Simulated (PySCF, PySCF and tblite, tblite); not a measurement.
# C7H12O: a path driven as ring inversion, and NMR exchange, part 2 of 3

PySCF and tblite. Atoms count from 0. Earlier steps stand in the parts before.

## Step 14: Shieldings, start: B3LYP/pcSseg-1 in benzene

What the job is given:

```
{"job": {"kind": "nmr", "xc": "B3LYP", "basis": "pcSseg-1", "solvent": "benzene", "pop": false}, "charge": 0, "multiplicity": 1}
C     -0.431814     1.417711    -0.706143
C      0.886619     1.320756    -0.609409
C      1.614186     0.681181     0.535085
C      1.607474    -0.859871     0.470752
O      0.371179    -1.465048     0.753147
C     -0.576407    -1.491409    -0.295741
C     -1.785716    -0.582375    -0.047326
C     -1.387518     0.859448     0.299057
H     -0.873514     1.878265    -1.579915
H      1.509296     1.707235    -1.405466
H      1.167769     0.977711     1.486203
H      2.656500     1.003786     0.532686
H      1.977031    -1.183887    -0.513559
H      2.285345    -1.244338     1.239375
H     -0.097234    -1.221563    -1.243888
H     -0.932841    -2.527126    -0.375757
H     -2.373363    -0.987787     0.777515
H     -2.402215    -0.597620    -0.948785
H     -0.929431     0.853628     1.288832
H     -2.290494     1.471982     0.340301
```

Standard output:

```text
coarse grid: 16128 points
cycle   1  E = -348.9523907818  dE =  9.641e-01  |g| = 6.702e-01  |ddm| = 3.945e+00
cycle   2  E = -348.8646968583  dE =  8.769e-02  |g| = 9.636e-01  |ddm| = 1.546e+00
cycle   3  E = -349.0450622464  dE = -1.804e-01  |g| = 1.138e-01  |ddm| = 1.056e+00
cycle   4  E = -349.0471967265  dE = -2.134e-03  |g| = 4.266e-02  |ddm| = 1.147e-01
cycle   5  E = -349.0476017837  dE = -4.051e-04  |g| = 9.812e-03  |ddm| = 4.285e-02
cycle   6  E = -349.0476195470  dE = -1.776e-05  |g| = 3.665e-03  |ddm| = 1.085e-02
cycle   7  E = -349.0476227800  dE = -3.233e-06  |g| = 7.694e-04  |ddm| = 3.277e-03
final grid: 154128 points
cycle   8  E = -349.1274508316  dE = -6.362e-05  |g| = 8.376e-03  |ddm| = 3.632e-02
cycle   9  E = -349.1274385763  dE =  1.226e-05  |g| = 1.137e-02  |ddm| = 1.543e-02
cycle  10  E = -349.1274671956  dE = -2.862e-05  |g| = 1.303e-03  |ddm| = 9.063e-03
cycle  11  E = -349.1274675099  dE = -3.144e-07  |g| = 3.635e-04  |ddm| = 1.351e-03
cycle  12  E = -349.1274675373  dE = -2.740e-08  |g| = 7.993e-05  |ddm| = 3.947e-04
cycle  13  E = -349.1274675383  dE = -9.525e-10  |g| = 5.058e-05  |ddm| = 9.645e-05
cycle  14  E = -349.1274675389  dE = -6.006e-10  |g| = 4.888e-06  |ddm| = 4.243e-05
converged SCF energy = -349.1274675389

GIAO shielding tensors (ppm)
atom      isotropic    diamagn.    paramagn.     s11        s22        s33       span
  0 C       42.041     255.977    -213.936    -76.310     51.595    150.840    227.150
  1 C       42.562     255.296    -212.735    -75.959     51.984    151.660    227.620
  2 C      145.820     249.469    -103.649    131.412    141.934    164.114     32.702
  3 C      103.887     242.251    -138.363     75.266     85.698    150.698     75.432
  4 O      284.702     398.980    -114.278    265.775    279.734    308.597     42.822
  5 C      107.114     244.600    -137.486     69.099     89.217    163.026     93.927
  6 C      144.929     248.340    -103.411    125.584    148.878    160.325     34.741
  7 C      154.473     248.278     -93.805    133.936    162.988    166.495     32.558
  8 H       25.865      31.922      -6.057     23.238     26.692     27.663      4.425
  9 H       25.634      31.673      -6.039     23.310     25.950     27.642      4.332
 10 H       29.165      31.495      -2.330     26.004     28.431     33.061      7.057
 11 H       29.915      29.668       0.247     25.374     28.269     36.103     10.728
 12 H       28.444      29.938      -1.493     23.136     28.726     33.472     10.336
 13 H       27.629      28.544      -0.915     22.394     27.481     33.012     10.617
 14 H       28.344      31.591      -3.247     25.608     27.748     31.676      6.068
 15 H       27.631      28.858      -1.227     22.302     27.372     33.218     10.915
 16 H       29.732      30.233      -0.501     25.576     27.865     35.755     10.179
 17 H       30.565      30.707      -0.141     26.116     28.815     36.765     10.649
 18 H       29.145      32.501      -3.357     26.220     28.265     32.949      6.729
 19 H       29.735      29.564       0.171     25.353     27.668     36.184     10.831
```

Run time: 42 s. Hardware: 1 thread of AMD EPYC 7R43, shared host; peak memory 1 GiB.

This run: HOMO -6.61 eV, LUMO 0.20 eV; dipole 1.14 D.

## Step 15: Shieldings, saddle of leg 4: B3LYP/pcSseg-1 in benzene

What the job is given:

```
{"job": {"kind": "nmr", "xc": "B3LYP", "basis": "pcSseg-1", "solvent": "benzene", "pop": false}, "charge": 0, "multiplicity": 1}
C     -0.332297     1.506088    -0.699944
C      0.963337     1.474714    -0.423940
C      1.513277     0.627615     0.678085
C      1.613594    -0.825326     0.146792
O      0.677843    -1.113859    -0.861426
C     -0.589926    -1.575752    -0.482144
C     -1.632052    -0.609970     0.152452
C     -1.382930     0.919431     0.197311
H     -0.686381     2.044352    -1.567549
H      1.677407     1.950882    -1.079090
H      0.853288     0.653809     1.546214
H      2.503141     0.962212     0.987474
H      2.584842    -0.960289    -0.339417
H      1.532325    -1.544202     0.973981
H     -0.999194    -1.952715    -1.424149
H     -0.472203    -2.434504     0.199175
H     -1.806445    -0.934955     1.180311
H     -2.563277    -0.782957    -0.388935
H     -1.120482     1.186191     1.225296
H     -2.333866     1.409235    -0.020498
```

Standard output:

```text
coarse grid: 16128 points
cycle   1  E = -348.9301902013  dE =  9.620e-01  |g| = 6.771e-01  |ddm| = 3.949e+00
cycle   2  E = -348.8359939315  dE =  9.420e-02  |g| = 9.850e-01  |ddm| = 1.654e+00
cycle   3  E = -349.0244829952  dE = -1.885e-01  |g| = 1.163e-01  |ddm| = 1.142e+00
cycle   4  E = -349.0266998039  dE = -2.217e-03  |g| = 4.353e-02  |ddm| = 1.170e-01
cycle   5  E = -349.0271208518  dE = -4.210e-04  |g| = 9.780e-03  |ddm| = 4.344e-02
cycle   6  E = -349.0271386563  dE = -1.780e-05  |g| = 3.355e-03  |ddm| = 1.056e-02
cycle   7  E = -349.0271413505  dE = -2.694e-06  |g| = 7.720e-04  |ddm| = 3.061e-03
final grid: 154128 points
cycle   8  E = -349.1048053884  dE = -5.360e-05  |g| = 8.003e-03  |ddm| = 3.228e-02
cycle   9  E = -349.1047939712  dE =  1.142e-05  |g| = 1.083e-02  |ddm| = 1.485e-02
cycle  10  E = -349.1048205153  dE = -2.654e-05  |g| = 1.129e-03  |ddm| = 8.578e-03
cycle  11  E = -349.1048207594  dE = -2.441e-07  |g| = 3.129e-04  |ddm| = 1.232e-03
cycle  12  E = -349.1048207793  dE = -1.992e-08  |g| = 8.293e-05  |ddm| = 3.343e-04
cycle  13  E = -349.1048207805  dE = -1.165e-09  |g| = 4.633e-05  |ddm| = 9.644e-05
cycle  14  E = -349.1048207810  dE = -4.943e-10  |g| = 5.334e-06  |ddm| = 4.103e-05
converged SCF energy = -349.1048207810

GIAO shielding tensors (ppm)
atom      isotropic    diamagn.    paramagn.     s11        s22        s33       span
  0 C       40.236     252.890    -212.653    -80.275     49.040    151.943    232.218
  1 C       43.571     255.196    -211.625    -79.013     56.672    153.054    232.067
  2 C      148.640     251.264    -102.623    120.450    157.702    167.768     47.318
  3 C      108.730     242.882    -134.152     74.744     93.625    157.820     83.077
  4 O      286.041     399.194    -113.153    257.537    294.559    306.026     48.489
  5 C      107.220     239.240    -132.021     67.508     93.978    160.174     92.666
  6 C      153.670     247.263     -93.593    126.955    164.701    169.354     42.400
  7 C      155.880     246.431     -90.551    131.425    164.593    171.621     40.196
  8 H       25.266      30.977      -5.712     22.945     25.580     27.272      4.327
  9 H       25.931      31.483      -5.552     23.351     26.620     27.822      4.472
 10 H       28.989      32.905      -3.916     26.374     27.982     32.611      6.237
 11 H       29.659      29.976      -0.317     26.113     27.045     35.818      9.705
 12 H       27.959      29.352      -1.394     22.207     27.538     34.131     11.923
 13 H       28.325      29.934      -1.609     24.840     27.736     32.400      7.560
 14 H       27.269      28.896      -1.627     21.576     27.670     32.561     10.985
 15 H       28.033      29.025      -0.992     22.239     28.900     32.960     10.721
 16 H       29.979      31.092      -1.113     25.988     29.232     34.718      8.730
 17 H       29.991      30.152      -0.161     24.821     29.429     35.722     10.902
 18 H       29.111      31.414      -2.303     25.521     28.325     33.487      7.965
 19 H       29.554      29.544       0.010     24.681     28.219     35.762     11.081
```

Wall time 46 s (1 thread of AMD EPYC 7R43, shared host); peak memory 0.96 GiB.

Key values: HOMO -6.45 eV, LUMO 0.30 eV; dipole 1.46 D.

## Step 16: Shieldings, end: B3LYP/pcSseg-1 in benzene

What the job is given:

```
{"job": {"kind": "nmr", "xc": "B3LYP", "basis": "pcSseg-1", "solvent": "benzene", "pop": false}, "charge": 0, "multiplicity": 1}
C     -0.020878     1.730885     0.381972
C      1.213956     1.287045     0.198214
C      1.647248    -0.004385    -0.429811
C      1.298502    -1.198130     0.483222
O      0.028770    -1.134942     1.075664
C     -1.068784    -1.341573     0.222316
C     -1.414555    -0.175084    -0.714888
C     -1.359708     1.179761    -0.013063
H     -0.126581     2.678703     0.899907
H      2.021897     1.886978     0.596921
H      2.729159    -0.001396    -0.572539
H      1.191956    -0.138694    -1.410141
H      1.411882    -2.137001    -0.082712
H      1.989361    -1.214187     1.330843
H     -0.920721    -2.257281    -0.372875
H     -1.907333    -1.505874     0.906252
H     -2.435909    -0.341765    -1.067826
H     -0.772683    -0.169378    -1.593563
H     -1.967275     1.124248     0.896441
H     -1.834171     1.923911    -0.663449
```

Standard output:

```text
coarse grid: 16128 points
cycle   1  E = -348.9494597923  dE =  9.755e-01  |g| = 6.730e-01  |ddm| = 3.975e+00
cycle   2  E = -348.8569541794  dE =  9.251e-02  |g| = 9.768e-01  |ddm| = 1.610e+00
cycle   3  E = -349.0433924767  dE = -1.864e-01  |g| = 1.130e-01  |ddm| = 1.112e+00
cycle   4  E = -349.0454553461  dE = -2.063e-03  |g| = 4.340e-02  |ddm| = 1.144e-01
cycle   5  E = -349.0458684424  dE = -4.131e-04  |g| = 1.001e-02  |ddm| = 4.369e-02
cycle   6  E = -349.0458866294  dE = -1.819e-05  |g| = 3.701e-03  |ddm| = 1.090e-02
cycle   7  E = -349.0458899700  dE = -3.341e-06  |g| = 7.366e-04  |ddm| = 3.265e-03
final grid: 154128 points
cycle   8  E = -349.1236884589  dE = -5.550e-05  |g| = 8.698e-03  |ddm| = 3.283e-02
cycle   9  E = -349.1236738732  dE =  1.459e-05  |g| = 1.220e-02  |ddm| = 1.559e-02
cycle  10  E = -349.1237053857  dE = -3.151e-05  |g| = 1.176e-03  |ddm| = 9.222e-03
cycle  11  E = -349.1237056439  dE = -2.582e-07  |g| = 2.976e-04  |ddm| = 1.286e-03
cycle  12  E = -349.1237056619  dE = -1.801e-08  |g| = 5.996e-05  |ddm| = 3.456e-04
cycle  13  E = -349.1237056625  dE = -6.039e-10  |g| = 2.948e-05  |ddm| = 7.369e-05
converged SCF energy = -349.1237056625

GIAO shielding tensors (ppm)
atom      isotropic    diamagn.    paramagn.     s11        s22        s33       span
  0 C       38.273     253.021    -214.748    -76.171     44.740    146.249    222.420
  1 C       53.622     254.846    -201.224    -54.379     65.429    149.817    204.196
  2 C      147.393     251.309    -103.916    129.537    151.740    160.901     31.363
  3 C      108.041     242.456    -134.416     76.654     92.201    155.267     78.613
  4 O      291.587     399.845    -108.258    273.996    291.025    309.740     35.744
  5 C      103.883     242.806    -138.923     70.333     92.312    149.004     78.672
  6 C      148.026     250.478    -102.452    135.011    150.619    158.447     23.436
  7 C      145.167     247.032    -101.865    137.100    141.015    157.386     20.286
  8 H       25.757      29.895      -4.138     22.998     26.167     28.105      5.108
  9 H       26.096      30.591      -4.495     23.058     27.029     28.202      5.144
 10 H       29.926      30.242      -0.316     26.021     27.957     35.801      9.780
 11 H       28.842      33.079      -4.237     25.776     28.516     32.235      6.459
 12 H       28.215      29.490      -1.275     23.687     27.873     33.084      9.397
 13 H       28.013      29.544      -1.531     22.444     27.360     34.234     11.790
 14 H       27.995      29.652      -1.657     23.215     27.911     32.859      9.644
 15 H       27.699      29.686      -1.987     22.331     27.285     33.482     11.151
 16 H       30.392      30.198       0.194     26.073     28.473     36.629     10.557
 17 H       29.414      33.328      -3.914     26.562     28.854     32.827      6.265
 18 H       29.359      30.306      -0.947     25.695     27.931     34.451      8.756
 19 H       29.184      28.893       0.291     24.609     27.953     34.990     10.380
```

Run time: 40 s. Hardware: 1 thread of AMD EPYC 7R43, shared host; peak memory 1.1 GiB.

This run: HOMO -6.61 eV, LUMO 0.41 eV; dipole 1.46 D.

## Step 17: Single-point energy, saddle of leg 1: B3LYP/pcSseg-1 in benzene

What the job is given:

```
{"job": {"kind": "sp", "xc": "B3LYP", "basis": "pcSseg-1", "solvent": "benzene", "pop": false}, "charge": 0, "multiplicity": 1}
C     -0.557163     1.529744    -0.421754
C      0.756436     1.400188    -0.537451
C      1.794315     0.507046     0.092200
C      1.486613    -0.814040     0.851799
O      0.184410    -1.330244     0.873582
C     -0.489714    -1.438962    -0.365042
C     -1.791780    -0.636665    -0.279461
C     -1.511415     0.714494     0.391556
H     -1.023150     2.298248    -1.026596
H      1.247119     2.100659    -1.207303
H      2.359651     1.144228     0.781123
H      2.488737     0.259449    -0.717579
H      2.172030    -1.581243     0.453373
H      1.720377    -0.683572     1.912538
H      0.133093    -1.063595    -1.181437
H     -0.705423    -2.498653    -0.555468
H     -2.515546    -1.185449     0.324078
H     -2.203964    -0.496352    -1.279912
H     -1.095871     0.515299     1.380183
H     -2.448755     1.259421     0.511571
```

Standard output:

```text
coarse grid: 16128 points
cycle   1  E = -348.9390115925  dE =  9.658e-01  |g| = 6.705e-01  |ddm| = 3.978e+00
cycle   2  E = -348.8473067005  dE =  9.170e-02  |g| = 9.734e-01  |ddm| = 1.682e+00
cycle   3  E = -349.0313660241  dE = -1.841e-01  |g| = 1.141e-01  |ddm| = 1.174e+00
cycle   4  E = -349.0335445242  dE = -2.179e-03  |g| = 4.281e-02  |ddm| = 1.202e-01
cycle   5  E = -349.0339577728  dE = -4.132e-04  |g| = 1.024e-02  |ddm| = 4.479e-02
cycle   6  E = -349.0339764156  dE = -1.864e-05  |g| = 4.490e-03  |ddm| = 1.168e-02
cycle   7  E = -349.0339813240  dE = -4.908e-06  |g| = 6.689e-04  |ddm| = 3.870e-03
final grid: 154128 points
cycle   8  E = -349.1123080292  dE = -6.393e-05  |g| = 7.957e-03  |ddm| = 4.273e-02
cycle   9  E = -349.1122970923  dE =  1.094e-05  |g| = 1.066e-02  |ddm| = 1.497e-02
cycle  10  E = -349.1123231519  dE = -2.606e-05  |g| = 1.173e-03  |ddm| = 8.825e-03
cycle  11  E = -349.1123234213  dE = -2.695e-07  |g| = 3.084e-04  |ddm| = 1.271e-03
cycle  12  E = -349.1123234412  dE = -1.983e-08  |g| = 8.668e-05  |ddm| = 3.439e-04
cycle  13  E = -349.1123234425  dE = -1.305e-09  |g| = 4.695e-05  |ddm| = 1.018e-04
cycle  14  E = -349.1123234430  dE = -4.879e-10  |g| = 5.246e-06  |ddm| = 4.308e-05
converged SCF energy = -349.1123234430
```

It took 27 s on 1 thread of AMD EPYC 7R43, shared host; peak memory 0.71 GiB.

In short: HOMO -6.67 eV, LUMO 0.45 eV; dipole 1.32 D.

**Single-point energy, minimum 1: B3LYP/pcSseg-1 in benzene**

What the job is given:

```
{"job": {"kind": "sp", "xc": "B3LYP", "basis": "pcSseg-1", "solvent": "benzene", "pop": false}, "charge": 0, "multiplicity": 1}
C     -0.479619     1.542503    -0.401825
C      0.823059     1.377314    -0.584241
C      1.793950     0.392556     0.005040
C      1.271658    -0.718869     0.919033
O      0.576334    -1.766073     0.275582
C     -0.430597    -1.405091    -0.641823
C     -1.652271    -0.687940    -0.059803
C     -1.399556     0.737150     0.468416
H     -0.960609     2.336431    -0.959011
H      1.318652     2.059977    -1.266985
H      2.527569     0.965153     0.582965
H      2.342762    -0.073768    -0.820886
H      2.133012    -1.223310     1.370741
H      0.676178    -0.294711     1.735353
H     -0.011078    -0.806494    -1.460983
H     -0.758403    -2.363423    -1.056155
H     -2.069684    -1.294285     0.745913
H     -2.391930    -0.638890    -0.862365
H     -1.004934     0.690040     1.483781
H     -2.363855     1.246782     0.529730
```

Standard output:

```text
coarse grid: 16128 points
cycle   1  E = -348.9477591281  dE =  9.620e-01  |g| = 6.644e-01  |ddm| = 3.973e+00
cycle   2  E = -348.8687248470  dE =  7.903e-02  |g| = 9.403e-01  |ddm| = 1.573e+00
cycle   3  E = -349.0383479988  dE = -1.696e-01  |g| = 1.129e-01  |ddm| = 1.057e+00
cycle   4  E = -349.0404440674  dE = -2.096e-03  |g| = 4.157e-02  |ddm| = 1.105e-01
cycle   5  E = -349.0408305073  dE = -3.864e-04  |g| = 9.643e-03  |ddm| = 4.272e-02
cycle   6  E = -349.0408488785  dE = -1.837e-05  |g| = 2.711e-03  |ddm| = 1.073e-02
cycle   7  E = -349.0408505693  dE = -1.691e-06  |g| = 7.804e-04  |ddm| = 2.636e-03
final grid: 154128 points
cycle   8  E = -349.1201755844  dE = -6.624e-05  |g| = 8.451e-03  |ddm| = 3.715e-02
cycle   9  E = -349.1201607914  dE =  1.479e-05  |g| = 1.198e-02  |ddm| = 1.542e-02
cycle  10  E = -349.1201917028  dE = -3.091e-05  |g| = 1.380e-03  |ddm| = 9.473e-03
cycle  11  E = -349.1201920758  dE = -3.730e-07  |g| = 3.595e-04  |ddm| = 1.429e-03
cycle  12  E = -349.1201921039  dE = -2.810e-08  |g| = 9.330e-05  |ddm| = 4.043e-04
cycle  13  E = -349.1201921053  dE = -1.365e-09  |g| = 5.706e-05  |ddm| = 1.143e-04
cycle  14  E = -349.1201921060  dE = -7.439e-10  |g| = 4.658e-06  |ddm| = 4.874e-05
converged SCF energy = -349.1201921060
```

Run time: 23 s. Hardware: 1 thread of AMD EPYC 7R43, shared host; peak memory 0.72 GiB.

Key values: HOMO -6.66 eV, LUMO 0.25 eV; dipole 1.32 D.

## Step 18: Single-point energy, saddle of leg 2: B3LYP/pcSseg-1 in benzene

What the job is given:

```
{"job": {"kind": "sp", "xc": "B3LYP", "basis": "pcSseg-1", "solvent": "benzene", "pop": false}, "charge": 0, "multiplicity": 1}
C     -0.335685     1.468467    -0.621069
C      0.986943     1.425330    -0.581503
C      1.772077     0.657167     0.443751
C      1.317274    -0.825890     0.515857
O      0.714812    -1.221075    -0.696629
C     -0.660905    -1.516790    -0.699272
C     -1.649732    -0.612442     0.076195
C     -1.207947     0.826722     0.411697
H     -0.838676     1.994668    -1.420229
H      1.563087     1.916128    -1.352223
H      1.661848     1.112950     1.431609
H      2.827637     0.694495     0.176723
H      2.197245    -1.464461     0.664943
H      0.640702    -0.992265     1.357864
H     -0.911553    -1.496294    -1.763746
H     -0.809886    -2.549597    -0.340426
H     -1.919298    -1.099687     1.016375
H     -2.556943    -0.570294    -0.529168
H     -0.677930     0.827988     1.365858
H     -2.113070     1.424881     0.543392
```

Standard output:

```text
coarse grid: 16128 points
cycle   1  E = -348.9298748982  dE =  9.586e-01  |g| = 6.811e-01  |ddm| = 3.951e+00
cycle   2  E = -348.8385683760  dE =  9.131e-02  |g| = 9.819e-01  |ddm| = 1.647e+00
cycle   3  E = -349.0251632153  dE = -1.866e-01  |g| = 1.095e-01  |ddm| = 1.129e+00
cycle   4  E = -349.0271128916  dE = -1.950e-03  |g| = 4.164e-02  |ddm| = 1.100e-01
cycle   5  E = -349.0274987132  dE = -3.858e-04  |g| = 9.257e-03  |ddm| = 4.195e-02
cycle   6  E = -349.0275162325  dE = -1.752e-05  |g| = 1.568e-03  |ddm| = 1.004e-02
cycle   7  E = -349.0275167673  dE = -5.348e-07  |g| = 5.470e-04  |ddm| = 1.835e-03
final grid: 154128 points
cycle   8  E = -349.1077189592  dE = -8.269e-05  |g| = 8.172e-03  |ddm| = 4.091e-02
cycle   9  E = -349.1077088307  dE =  1.013e-05  |g| = 1.080e-02  |ddm| = 1.440e-02
cycle  10  E = -349.1077345798  dE = -2.575e-05  |g| = 1.253e-03  |ddm| = 8.373e-03
cycle  11  E = -349.1077348503  dE = -2.704e-07  |g| = 3.819e-04  |ddm| = 1.386e-03
cycle  12  E = -349.1077348799  dE = -2.966e-08  |g| = 8.432e-05  |ddm| = 4.464e-04
cycle  13  E = -349.1077348811  dE = -1.145e-09  |g| = 4.496e-05  |ddm| = 1.052e-04
cycle  14  E = -349.1077348815  dE = -4.935e-10  |g| = 6.364e-06  |ddm| = 3.931e-05
converged SCF energy = -349.1077348815
```

Run time: 24 s. Hardware: 1 thread of AMD EPYC 7R43, shared host; peak memory 0.72 GiB.

In short: HOMO -6.47 eV, LUMO 0.33 eV; dipole 1.59 D.

**Single-point energy, minimum 2: B3LYP/pcSseg-1 in benzene**

What the job is given:

```
{"job": {"kind": "sp", "xc": "B3LYP", "basis": "pcSseg-1", "solvent": "benzene", "pop": false}, "charge": 0, "multiplicity": 1}
C     -0.436615     1.696212    -0.120285
C      0.871890     1.622195    -0.309412
C      1.875996     0.552003    -0.005513
C      1.393849    -0.813521     0.486516
O      0.657582    -1.525320    -0.486987
C     -0.709704    -1.714747    -0.228528
C     -1.611040    -0.507768    -0.503109
C     -1.383991     0.679516     0.449412
H     -0.923092     2.603629    -0.457260
H      1.347039     2.482935    -0.768918
H      2.572286     0.946606     0.742811
H      2.453469     0.383538    -0.920132
H      2.287888    -1.418266     0.697626
H      0.829874    -0.721327     1.419293
H     -1.004055    -2.531149    -0.895923
H     -0.856363    -2.048989     0.810876
H     -2.641781    -0.856115    -0.408678
H     -1.458153    -0.179116    -1.532364
H     -1.037029     0.314388     1.417591
H     -2.341625     1.174722     0.620969
```

Standard output:

```text
coarse grid: 16128 points
cycle   1  E = -348.9481111416  dE =  9.612e-01  |g| = 6.721e-01  |ddm| = 3.967e+00
cycle   2  E = -348.8590678382  dE =  8.904e-02  |g| = 9.691e-01  |ddm| = 1.579e+00
cycle   3  E = -349.0415290918  dE = -1.825e-01  |g| = 1.148e-01  |ddm| = 1.073e+00
cycle   4  E = -349.0437156608  dE = -2.187e-03  |g| = 4.180e-02  |ddm| = 1.119e-01
cycle   5  E = -349.0441069067  dE = -3.912e-04  |g| = 9.268e-03  |ddm| = 4.218e-02
cycle   6  E = -349.0441242054  dE = -1.730e-05  |g| = 2.218e-03  |ddm| = 1.039e-02
cycle   7  E = -349.0441252739  dE = -1.069e-06  |g| = 7.904e-04  |ddm| = 2.259e-03
final grid: 154128 points
cycle   8  E = -349.1221958151  dE = -6.118e-05  |g| = 8.509e-03  |ddm| = 3.856e-02
cycle   9  E = -349.1221820501  dE =  1.376e-05  |g| = 1.182e-02  |ddm| = 1.516e-02
cycle  10  E = -349.1222124047  dE = -3.035e-05  |g| = 1.294e-03  |ddm| = 9.037e-03
cycle  11  E = -349.1222127390  dE = -3.343e-07  |g| = 3.065e-04  |ddm| = 1.361e-03
cycle  12  E = -349.1222127583  dE = -1.927e-08  |g| = 8.919e-05  |ddm| = 3.529e-04
cycle  13  E = -349.1222127596  dE = -1.338e-09  |g| = 5.045e-05  |ddm| = 1.058e-04
cycle  14  E = -349.1222127602  dE = -5.914e-10  |g| = 4.848e-06  |ddm| = 4.304e-05
converged SCF energy = -349.1222127602
```

Wall time 20 s (1 thread of AMD EPYC 7R43, shared host); peak memory 0.72 GiB.

In short: HOMO -6.72 eV, LUMO 0.43 eV; dipole 1.34 D.

[end of part 2 of 3]
